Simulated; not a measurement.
**Alloy of AlN and BN (9 of 48 Al sites exchanged), 96 atoms**

Wanted: the relaxed alloy cell and its gap (PBEsol and r²SCAN).

Program: an electronic-structure code, PAW, plane waves. These are calculated values, not measurements.

### Step 1. The system as built

96 atoms (39 Al, 9 B, 48 N); a = 9.015 Å, b = 10.410 Å, c = 9.671 Å, α = 90.00°, β = 90.00°, γ = 90.00°. All atoms were shaken off their sites by about 0.02 Å along each axis; atoms next to an added one may be pushed further to make room.

Plan of the steps: (2) PBEsol cell relaxation at the single k point (¼, ¼, ¼), on 1 × NVIDIA H100 80GB HBM3 with 4 threads of AMD EPYC 7R13; (3) r²SCAN single point at the single k point (¼, ¼, ¼), on 1 × NVIDIA H100 80GB HBM3 with 4 threads of AMD EPYC 7R13.

### Step 2. PBEsol relaxation of the cell and the positions

File in.yaml:

```yaml
crystal:
  lattice:
    - [9.014941, 0.000000, 0.000000]
    - [0.000000, 10.409557, 0.000000]
    - [0.000000, 0.000000, 9.670567]
  atoms:
    - { symbol: Al, position: [0.166040, 0.080981, 0.248417] }
    - { symbol: Al, position: [0.000790, 0.330294, 0.246899] }
    - { symbol: Al, position: [0.500480, 0.083786, 0.245075] }
    - { symbol: Al, position: [0.334013, 0.332934, 0.253741] }
    - { symbol: Al, position: [0.169954, 0.582946, 0.247958] }
    - { symbol: Al, position: [0.168028, 0.582251, 0.751222] }
    - { symbol: Al, position: [0.999691, 0.833251, 0.249925] }
    - { symbol: Al, position: [0.998023, 0.831487, 0.746791] }
    - { symbol: Al, position: [0.833652, 0.083031, 0.249106] }
    - { symbol: Al, position: [0.663146, 0.332097, 0.253688] }
    - { symbol: Al, position: [0.496614, 0.581020, 0.248608] }
    - { symbol: Al, position: [0.497424, 0.588063, 0.750582] }
    - { symbol: Al, position: [0.337467, 0.832204, 0.247051] }
    - { symbol: Al, position: [0.335913, 0.827943, 0.749220] }
    - { symbol: Al, position: [0.835038, 0.586440, 0.242709] }
    - { symbol: Al, position: [0.832411, 0.588381, 0.749666] }
    - { symbol: Al, position: [0.667994, 0.836004, 0.250303] }
    - { symbol: Al, position: [0.667869, 0.836637, 0.752526] }
    - { symbol: Al, position: [0.001085, 0.166401, 0.501573] }
    - { symbol: Al, position: [0.333097, 0.165389, 0.498863] }
    - { symbol: Al, position: [0.164255, 0.413572, 0.500256] }
    - { symbol: Al, position: [0.169723, 0.416794, 0.997124] }
    - { symbol: Al, position: [0.996432, 0.665096, 0.496576] }
    - { symbol: Al, position: [0.999862, 0.668256, 0.002119] }
    - { symbol: Al, position: [0.667165, 0.168075, 0.495646] }
    - { symbol: Al, position: [0.502071, 0.418406, 0.498497] }
    - { symbol: Al, position: [0.502060, 0.415902, 0.999651] }
    - { symbol: Al, position: [0.333304, 0.662667, 0.502939] }
    - { symbol: Al, position: [0.335215, 0.672696, 0.995463] }
    - { symbol: Al, position: [0.165534, 0.918935, 0.504248] }
    - { symbol: Al, position: [0.164378, 0.915924, 0.995577] }
    - { symbol: Al, position: [0.831910, 0.417671, 0.501290] }
    - { symbol: Al, position: [0.834006, 0.412692, 0.000730] }
    - { symbol: Al, position: [0.667485, 0.665156, 0.496104] }
    - { symbol: Al, position: [0.666416, 0.667072, 0.001013] }
    - { symbol: Al, position: [0.500370, 0.918782, 0.497302] }
    - { symbol: Al, position: [0.495993, 0.912822, 0.998272] }
    - { symbol: Al, position: [0.835772, 0.914463, 0.501075] }
    - { symbol: Al, position: [0.835567, 0.918251, 0.995469] }
    - { symbol: B, position: [0.169479, 0.084400, 0.747323] }
    - { symbol: B, position: [0.000568, 0.334975, 0.746332] }
    - { symbol: B, position: [0.502691, 0.081143, 0.748566] }
    - { symbol: B, position: [0.331735, 0.335068, 0.748312] }
    - { symbol: B, position: [0.834481, 0.082462, 0.750729] }
    - { symbol: B, position: [0.670698, 0.332511, 0.749457] }
    - { symbol: B, position: [0.002927, 0.165979, 0.997808] }
    - { symbol: B, position: [0.329021, 0.167345, 0.999328] }
    - { symbol: B, position: [0.662420, 0.168115, 0.999879] }
    - { symbol: N, position: [0.001882, 0.165775, 0.189682] }
    - { symbol: N, position: [0.004416, 0.168764, 0.688778] }
    - { symbol: N, position: [0.334948, 0.164704, 0.186175] }
    - { symbol: N, position: [0.334176, 0.165385, 0.687227] }
    - { symbol: N, position: [0.167900, 0.415661, 0.190249] }
    - { symbol: N, position: [0.167502, 0.419420, 0.692764] }
    - { symbol: N, position: [0.000315, 0.666742, 0.188021] }
    - { symbol: N, position: [0.003204, 0.663496, 0.691129] }
    - { symbol: N, position: [0.665238, 0.166079, 0.186296] }
    - { symbol: N, position: [0.665087, 0.167933, 0.688237] }
    - { symbol: N, position: [0.497746, 0.415686, 0.192243] }
    - { symbol: N, position: [0.500133, 0.414258, 0.686228] }
    - { symbol: N, position: [0.331930, 0.666386, 0.187430] }
    - { symbol: N, position: [0.333813, 0.665422, 0.688444] }
    - { symbol: N, position: [0.169084, 0.919178, 0.192523] }
    - { symbol: N, position: [0.162941, 0.919281, 0.686099] }
    - { symbol: N, position: [0.835055, 0.419111, 0.191934] }
    - { symbol: N, position: [0.834084, 0.414807, 0.684352] }
    - { symbol: N, position: [0.669878, 0.667877, 0.187242] }
    - { symbol: N, position: [0.666789, 0.667400, 0.689338] }
    - { symbol: N, position: [0.501888, 0.917273, 0.188377] }
    - { symbol: N, position: [0.499245, 0.917511, 0.687531] }
    - { symbol: N, position: [0.832492, 0.918168, 0.186403] }
    - { symbol: N, position: [0.834609, 0.918627, 0.689465] }
    - { symbol: N, position: [0.167017, 0.083335, 0.438944] }
    - { symbol: N, position: [0.167909, 0.083375, 0.940192] }
    - { symbol: N, position: [0.996321, 0.332622, 0.439392] }
    - { symbol: N, position: [0.996982, 0.332223, 0.941340] }
    - { symbol: N, position: [0.498338, 0.084213, 0.441896] }
    - { symbol: N, position: [0.502124, 0.082450, 0.936230] }
    - { symbol: N, position: [0.328969, 0.331003, 0.435438] }
    - { symbol: N, position: [0.334429, 0.333837, 0.940632] }
    - { symbol: N, position: [0.166514, 0.579262, 0.437131] }
    - { symbol: N, position: [0.164233, 0.584723, 0.943404] }
    - { symbol: N, position: [0.998450, 0.832357, 0.440505] }
    - { symbol: N, position: [0.000253, 0.834677, 0.938500] }
    - { symbol: N, position: [0.836619, 0.083592, 0.439520] }
    - { symbol: N, position: [0.835026, 0.082328, 0.938525] }
    - { symbol: N, position: [0.665333, 0.333906, 0.441197] }
    - { symbol: N, position: [0.668682, 0.335798, 0.938542] }
    - { symbol: N, position: [0.501330, 0.583001, 0.436229] }
    - { symbol: N, position: [0.497953, 0.582189, 0.937303] }
    - { symbol: N, position: [0.336884, 0.834888, 0.438736] }
    - { symbol: N, position: [0.329393, 0.837818, 0.942600] }
    - { symbol: N, position: [0.831655, 0.583207, 0.440613] }
    - { symbol: N, position: [0.837472, 0.582540, 0.938590] }
    - { symbol: N, position: [0.666518, 0.835731, 0.436001] }
    - { symbol: N, position: [0.667664, 0.836465, 0.941873] }
  symmetry: { detect: false }
kpoints:
  mp_grid: { grid: [1, 1, 1], shift: [0.25, 0.25, 0.25] }
hamiltonian:
  xc: pbesol
scf:
  occupations: { method: fermi_dirac, width: 0.01 }
relax:
  f_tol: 0.03
  max_steps: 80
  escape_saddle: false
  adjacent_minimum: "off"
  cell: { fix: [alpha, beta, gamma] }
output:
  forces: true
  eigenvalues: true
  populations: true
```

The run is started by

```console
dft run in.yaml --threads 4 --pin off --max-ram 38950MiB --runs-dir r --events-out ev --progress --plain --backend cuda --devices 0, --max-vram 37GiB
```

Log:

```text
Pseudopotentials: kind: paw
Functional definition: PBEsol
  exchange = pbesol_x
  correlation = pbesol_c
Crystal: 96 atoms, lattice volume = 907.501 Å³
Basis set: ecut = 420 eV, 17729 PW (Γ), exchange–correlation on 128×144×144 points (8 copies of the dense FFT grid, shifted against one another)
Bands: 288, of which v1, the nominal top of the filled ones, is band 192 counted from 1 (191 counted from 0)
Symmetry: 1 space group operations
k-points: 1
Non-local potential: Al, projectors of the file, l = 0: 2, l = 1: 2, l = 2: 1
Non-local potential: B, projectors of the file, l = 0: 2, l = 1: 2, l = 2: 1
Non-local potential: N, projectors of the file, l = 0: 2, l = 1: 2, l = 2: 1
PAW form: soft (Blöchl's): semilocal exchange-correlation on the pseudo side does not see the compensation charge
PAW frozen core: Al, regenerated for the run's functional, and the local potential with it (the file was generated under x = pbe(κ = 0.804, μ = 0.2195149727645171), c = pbe(β = 0.06672455060314922))
PAW frozen core: B, regenerated for the run's functional, and the local potential with it (the file was generated under x = pbe(κ = 0.804, μ = 0.2195149727645171), c = pbe(β = 0.06672455060314922))
PAW frozen core: N, regenerated for the run's functional, and the local potential with it (the file was generated under x = pbe(κ = 0.804, μ = 0.2195149727645171), c = pbe(β = 0.06672455060314922))
PAW one-centre angular grid: Al, 110 points (default); XC on 64 Gauss nodes
PAW one-centre angular grid: B, 110 points (default); XC on 64 Gauss nodes
PAW one-centre angular grid: N, 110 points (default); XC on 64 Gauss nodes
Initial density: superposition of atomic densities (neutral atoms: chi_scale 0, normalization atom), corrected by the library's trained network
Initial wavefunctions: pseudopotential atomic-orbital guess
Functional: x = pbesol(κ = 0.804, μ = 0.12345679012345678), c = pbesol(β = 0.046)
SCF iter   1: F=—  HF=-40107.340942 eV  |F-HF|=—  |Δ(HF+E_count)|=         —  Δρ=1.08e-2  dr2=1.30e0  ethr=1.77e-3  ⟨swp⟩=6.0  Hψ=1321  notcnv=0  defer=34
preconditioner: auto → Resta (q_TF=auto, 2.364 Å⁻¹)  ε∞=4.3  [insulator: Δε(μ)=4.955 eV  Ē_g=13.303 eV  σ=0.010 eV  W_gap=1.00  n_scr=198 (ndim 8)  ℏωp=24.2 eV  f_vac=0.000  D(μ)=0.00/eV (n_scr^D=0)  ε∞_Penn≈4.3]
SCF iter   2: F=—  HF=-40107.024729 eV  |F-HF|=—  |Δ(HF+E_count)|=   3.16e-1  Δρ=3.54e-3  dr2=2.31e-1  ethr=3.38e-4  ⟨swp⟩=3.0  Hψ=472  notcnv=0  defer=89
[... 4 lines of SCF cycles left out ...]
SCF iter   7: F=—  HF=-40106.962416 eV  |F-HF|=—  |Δ(HF+E_count)|=   1.23e-7  Δρ=3.41e-6  dr2=1.18e-7  ethr=2.60e-11  ⟨swp⟩=14.0  Hψ=1852  notcnv=0
SCF iter   8: F=-40106.962415 eV  HF=-40106.962415 eV  |F-HF|=3.20e-9  |Δ(HF+E_count)|=   8.79e-9  Δρ=8.11e-7  dr2=5.97e-9  ethr=2.60e-11  ⟨swp⟩=3.0  Hψ=676  notcnv=0
SCF 1 converged in 8 iterations: F = -40106.962415 eV  dr2 = 5.97e-9
relax step   1: F+E_penalty+E_count = -40106.96241549 eV  Δ(F+E_penalty+E_count) = +0.000e0 eV  max|allowed force component| = 4.476e0 eV/Å  Δτ_max = 0.0000 Å  P = +7.324 GPa  Ω = 907.501 Å³  fix = [alpha, beta, gamma]  reactions: alpha -0.128, beta +0.146, gamma +0.566 GPa/rad  (8 SCF iters, dr2 threshold 1.00e-7 eV, accepted)
[... from here on, the SCF cycles and remarks between the steps are left out, and one step in 2 is shown ...]
relax step   2: F+E_penalty+E_count = -40117.02526116 eV  Δ(F+E_penalty+E_count) = -1.006e1 eV  max|allowed force component| = 2.490e0 eV/Å  Δτ_max = 0.1952 Å  P = +3.969 GPa  Ω = 905.781 Å³  energy of the carried Pulay correction = +5.942e-3 eV  fix = [alpha, beta, gamma]  reactions: alpha -0.095, beta +0.127, gamma +0.262 GPa/rad  (7 SCF iters, dr2 threshold 9.60e-6 eV, accepted)
relax step   4: F+E_penalty+E_count = -40121.34162729 eV  Δ(F+E_penalty+E_count) = -5.547e-1 eV  max|allowed force component| = 4.950e-1 eV/Å  Δτ_max = 0.0903 Å  P = +0.040 GPa  Ω = 916.997 Å³  energy of the carried Pulay correction = -3.261e-2 eV  fix = [alpha, beta, gamma]  reactions: alpha +0.180, beta +0.047, gamma -0.042 GPa/rad  (6 SCF iters, dr2 threshold 9.60e-6 eV, accepted)
relax step   6: F+E_penalty+E_count = -40121.44427941 eV  Δ(F+E_penalty+E_count) = -3.138e-2 eV  max|allowed force component| = 2.173e-1 eV/Å  Δτ_max = 0.0201 Å  P = +0.018 GPa  Ω = 918.117 Å³  energy of the carried Pulay correction = -3.643e-2 eV  fix = [alpha, beta, gamma]  reactions: alpha +0.172, beta +0.596, gamma -0.590 GPa/rad  (5 SCF iters, dr2 threshold 4.35e-6 eV, accepted)
relax step   8: F+E_penalty+E_count = -40121.94805209 eV  Δ(F+E_penalty+E_count) = -3.939e-1 eV  max|allowed force component| = 3.216e-1 eV/Å  Δτ_max = 0.2000 Å  P = -0.164 GPa  Ω = 925.669 Å³  energy of the carried Pulay correction = -6.209e-2 eV  fix = [alpha, beta, gamma]  reactions: alpha +0.457, beta +1.069, gamma -1.598 GPa/rad  (7 SCF iters, dr2 threshold 9.60e-6 eV, accepted)
relax step  10: F+E_penalty+E_count = -40122.14513559 eV  Δ(F+E_penalty+E_count) = -1.971e-1 eV  max|allowed force component| = 4.623e-1 eV/Å  Δτ_max = 0.0971 Å  P = +0.001 GPa  Ω = 927.139 Å³  energy of the carried Pulay correction = -6.706e-2 eV  fix = [alpha, beta, gamma]  reactions: alpha +0.442, beta +0.852, gamma -1.326 GPa/rad  (10 SCF iters, accepted)
relax step  12: F+E_penalty+E_count = -40122.75000293 eV  Δ(F+E_penalty+E_count) = -3.784e-1 eV  max|allowed force component| = 5.547e-1 eV/Å  Δτ_max = 0.1500 Å  P = +0.129 GPa  Ω = 933.316 Å³  energy of the carried Pulay correction = -8.786e-2 eV  fix = [alpha, beta, gamma]  reactions: alpha +0.570, beta +0.404, gamma -0.868 GPa/rad  (6 SCF iters, dr2 threshold 9.60e-6 eV, accepted)
relax step  14: F+E_penalty+E_count = -40123.18966336 eV  Δ(F+E_penalty+E_count) = -3.003e-1 eV  max|allowed force component| = 7.940e-1 eV/Å  Δτ_max = 0.2000 Å  P = +0.307 GPa  Ω = 937.174 Å³  energy of the carried Pulay correction = -1.008e-1 eV  fix = [alpha, beta, gamma]  reactions: alpha +0.009, beta -0.186, gamma -1.801 GPa/rad  (7 SCF iters, dr2 threshold 9.60e-6 eV, accepted)
relax step  16: F+E_penalty+E_count = -40123.48642767 eV  Δ(F+E_penalty+E_count) = -1.729e-2 eV  max|allowed force component| = 3.802e-2 eV/Å  Δτ_max = 0.0178 Å  P = +0.027 GPa  Ω = 940.518 Å³  energy of the carried Pulay correction = -1.119e-1 eV  fix = [alpha, beta, gamma]  reactions: alpha -0.054, beta -0.473, gamma -1.615 GPa/rad  (5 SCF iters, dr2 threshold 6.12e-6 eV, accepted)
relax step  18: F+E_penalty+E_count = -40123.65981123 eV  Δ(F+E_penalty+E_count) = -1.734e-1 eV  max|allowed force component| = 1.150e-2 eV/Å  Δτ_max = 0.0000 Å  P = +0.288 GPa  Ω = 940.722 Å³  fix = [alpha, beta, gamma]  reactions: alpha -0.054, beta -0.485, gamma -1.620 GPa/rad  stress off target by 5.27e-1 GPa on what of the cell is left free  SCF on the basis re-selected at this cell (its ener [...]
relax step  20: F+E_penalty+E_count = -40123.66274069 eV  Δ(F+E_penalty+E_count) = -4.877e-3 eV  max|allowed force component| = 8.312e-3 eV/Å  Δτ_max = 0.0000 Å  P = +0.016 GPa  Ω = 942.003 Å³  fix = [alpha, beta, gamma]  reactions: alpha -0.060, beta -0.486, gamma -1.625 GPa/rad  stress off target by 2.89e-2 GPa on what of the cell is left free  SCF on the basis re-selected at this cell (its ener [...]
SCF converged after 5 iterations
Free energy (F): -40123.662741 eV
Harris-Foulkes:  -40123.662741 eV  (|F-HF|=1.46e-11)
Internal energy: -40123.662741 eV  (E = F + TS)
E sigma→0 (E₀):  -40123.662741 eV
Fermi energy:    9.780029 eV
--- Per-component energies (eV) ---
  E_band       = 615.595912
  E_kinetic    = 7827.358717
  E_local      = -11399.810279  (includes V_loc(G=0)·N_el)
  E_nonlocal   = 2688.444562
  E_hartree    = 3914.091597
  E_xc         = -4748.959085
  E_vxc        = -5216.077290  (∫ρ·V_xc dr)
  E_paw        = -24319.752766  (= ΣΔE_a)
  E_vpaw       = -1112.507673  (= ΣTr[D̂ρ^β])
  E_aug_tail   = 0.004582  (compensation charges beyond the density's cutoff)
  E_ewald      = -14087.267633
  E_core_change = 2.227564  (= ΣΔE_core)
  E_smearing   = -0.000000  (= −TS)
  E_closure    = 0.000000  (closes the sum)
  Σ components = -40123.662741   (vs F -40123.662741, Δ=0.00e0)
--- Forces (eV/Å), atoms counted from 1 ---
  atom   1  Al    -0.00215032     0.00078946    -0.00092587
  atom   2  Al     0.00103044    -0.00392494    -0.00025672
[... 19 atoms left out ...]
  atom  22  Al    -0.00062471    -0.00511752    -0.00453198
[... 4 atoms left out ...]
  atom  27  Al    -0.00078975    -0.00528555    -0.00451685
[... 12 atoms left out ...]
  atom  40  B     -0.00189680     0.00562849     0.00654026
[... 1 atom left out ...]
  atom  42  B     -0.00208179     0.00644201     0.00673463
[... 1 atom left out ...]
  atom  44  B     -0.00210885     0.00583952     0.00586442
[... 1 atom left out ...]
  atom  46  B      0.00274430     0.00223825    -0.00812603
  atom  47  B      0.00221716     0.00193114    -0.00831482
  atom  48  B      0.00307803     0.00222178    -0.00830278
[... 48 atoms left out ...]
  max |Σ_I F_I| component: 2.59e-4 eV/Å
--- Stress (GPa, compression-positive) ---
        0.028932       1.625037       0.485864
        1.625026       0.012729       0.059923
        0.485865       0.059915       0.005411
  P = ⅓ Tr σ = 0.0157 GPa (0.157 kbar)
--- Band table (eV) ---
[... 1 line left out ...]
--- Relaxed structure (18 steps of the walk, 17 accepted, 2 SCFs on fresh bases) ---
  F+E_penalty+E_count = -40123.66274069 eV   max|allowed force component| = 8.312e-3 eV/Å   (the final SCF, on the basis selected at the relaxed cell)
  cell:  # Å, volume = 942.0031 Å³
    - [9.34126110086561, -2.4445939214841506e-112, -2.3993521942321445e-112]
    - [-2.8227738559290394e-112, 10.569829965827019, 1.06147005867456e-112]
    - [-2.5738489193572056e-112, 9.861147137103207e-113, 9.540669019957027]
  atoms:
    - { symbol: Al, position: [0.17482269802667103, 0.08873802767206436, 0.23192398607633297] }
    - { symbol: Al, position: [0.004984067372371781, 0.3310196606071355, 0.24213496908856774] }
[... 94 atoms left out; the next input holds them all, rounded ...]
--- Löwdin populations: 96 sites ---
  site symbol       q [e]
     0     Al      1.9104
     1     Al      1.9261
[... 94 atoms left out ...]
  spilling = 0.007800 (of n_electrons = 384.000000)
```

Run time: 38 s. Hardware: 1 × NVIDIA H100 80GB HBM3 with 4 threads of AMD EPYC 7R13, shared host; peak host memory 1.3 GiB.

Step by step (solves on a freshly chosen basis count as rows, and their energies jump a little):

```tsv
accepted step	energy change (eV)	largest force component (eV/Å)	SCF cycles	pressure (GPa)
1	0.000	4.476	8	7.32
2	-10.063	2.490	7	3.97
3	-13.824	1.360	7	0.56
4	-14.379	0.495	6	0.04
5	-14.450	0.264	6	0.13
6	-14.482	0.217	5	0.02
7	-14.592	0.451	7	0.01
8	-14.986	0.322	7	-0.16
9	-15.183	0.462	10	0.00
10	-15.409	0.514	6	0.23
11	-15.788	0.555	6	0.13
12	-15.927	0.757	6	-0.16
13	-16.227	0.794	7	0.31
14	-16.507	0.313	6	0.05
15	-16.524	0.038	5	0.03
16	-16.524	0.011	6	-0.01
17	-16.697	0.012	6	0.29
18	-16.695	0.008	5	0.01
19	-16.700	0.008	5	0.02
```

Largest shifts, less the median shift:

```tsv
atom	shift (Å)	dx	dy	dz
N50	0.749	-0.738	0.075	0.107
N52	0.723	-0.704	0.110	0.122
B45	0.717	-0.614	-0.327	0.175
B41	0.711	-0.582	-0.353	0.204
N58	0.696	-0.682	0.083	0.112
B43	0.689	-0.562	-0.354	0.186
N66	0.451	0.405	-0.027	0.196
N60	0.448	0.411	-0.021	0.178
```

|  | before | after | change |
| --- | --- | --- | --- |
| a (Å) | 9.015 | 9.341 | +3.62 % |
| b (Å) | 10.410 | 10.570 | +1.54 % |
| c (Å) | 9.671 | 9.541 | -1.34 % |
| volume (Å³/atom) | 9.453 | 9.813 | +3.80 % |

Bonds in the relaxed cell, counted within a distance cut:

```tsv
pair	count	mean (Å)	spread (Å)	least	most
Al–N	156	1.891	0.027	1.848	1.980
B–N	27	1.503	0.046	1.432	1.557
```

At the single k point (¼, ¼, ¼) the filled levels end at 8.056 eV and the empty ones begin at 11.504 eV, a spacing of 3.45 eV. This point lies off Γ, so the spacing can exceed the gap by much.

(Continued in part 2 of 2.)
